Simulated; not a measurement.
# In2Fe: the cost of one run

Method: DFT PBE, scalar-relativistic, plane waves, PAW.

2 further runs of the same task are left out: 2 set aside as unsound or not needed.

## 1. Starting point

Symmetry: P6/mmm, No. 191, hexagonal system. Conventional cell: a = 3.028 Å, b = 3.028 Å, c = 2.736 Å, α = 90.00°, β = 90.00°, γ = 120.00°. Around Fe (site symmetry 6/mmm) lie 12 B at 2.22 Å. Around B (site symmetry -6m2) lie 3 B at 1.75 Å and 6 Fe at 2.22 Å.

Coordinates:

```xyz
3
Lattice="3.0283 0.0000 0.0000 -1.5141 2.6225 0.0000 0.0000 0.0000 2.7357" Properties=species:S:1:pos:R:3 pbc="T T T"
Fe    0.0000    0.0000    0.0000
B     0.0000    1.7484    1.3678
B     1.5141    0.8742    1.3678
```

It is the result of an earlier relaxation at this level (volume 7.24 Å³/atom; gap on the mesh: none (metal), site moments up to 0.7 μB).

## 2. B → In: the starting cell

The start of In2Fe: fractional positions of relaxed FeB2, cell scaled by 1.241, a guess from tabulated radii. Atoms that may carry a moment start with parallel spins.

## 3. Quick check of gap, pressure and forces (In2Fe)

input.yaml reads:

```yaml
crystal:
  lattice:
    - [3.7569261191, 0.0, 0.0]
    - [-1.8784630596, 3.2535934592, 0.0]
    - [0.0, 0.0, 3.3939239302]
  atoms:
    - { symbol: Fe, position: [0.0, 0.0, 0.0], spin: 4.0 }
    - { symbol: In, position: [0.3333333333, 0.6666666667, 0.5] }
    - { symbol: In, position: [0.6666666667, 0.3333333333, 0.5] }
basis:
  ecutwfc: 420
kpoints:
  mp_grid: { grid: [6, 6, 6] }
hamiltonian:
  xc: pbe
scf:
  occupations: { method: gaussian, width: 0.1 }
  lower_state_search: "off"
output:
  forces: true
  stress: true
  eigenvalues: true
  populations: true
magnetization:
  spin_polarized: true
```

Run with:

```sh
dft run input.yaml --threads 1 --pin off --max-ram 1331MiB --backend cpu --events-out ev --progress --plain --runs-dir out
```

**Question.** How long does this run take on 1 thread of an x86-64 CPU, shared host, and how much memory does it need?

About 13 s, with a peak of 0.42 GiB.
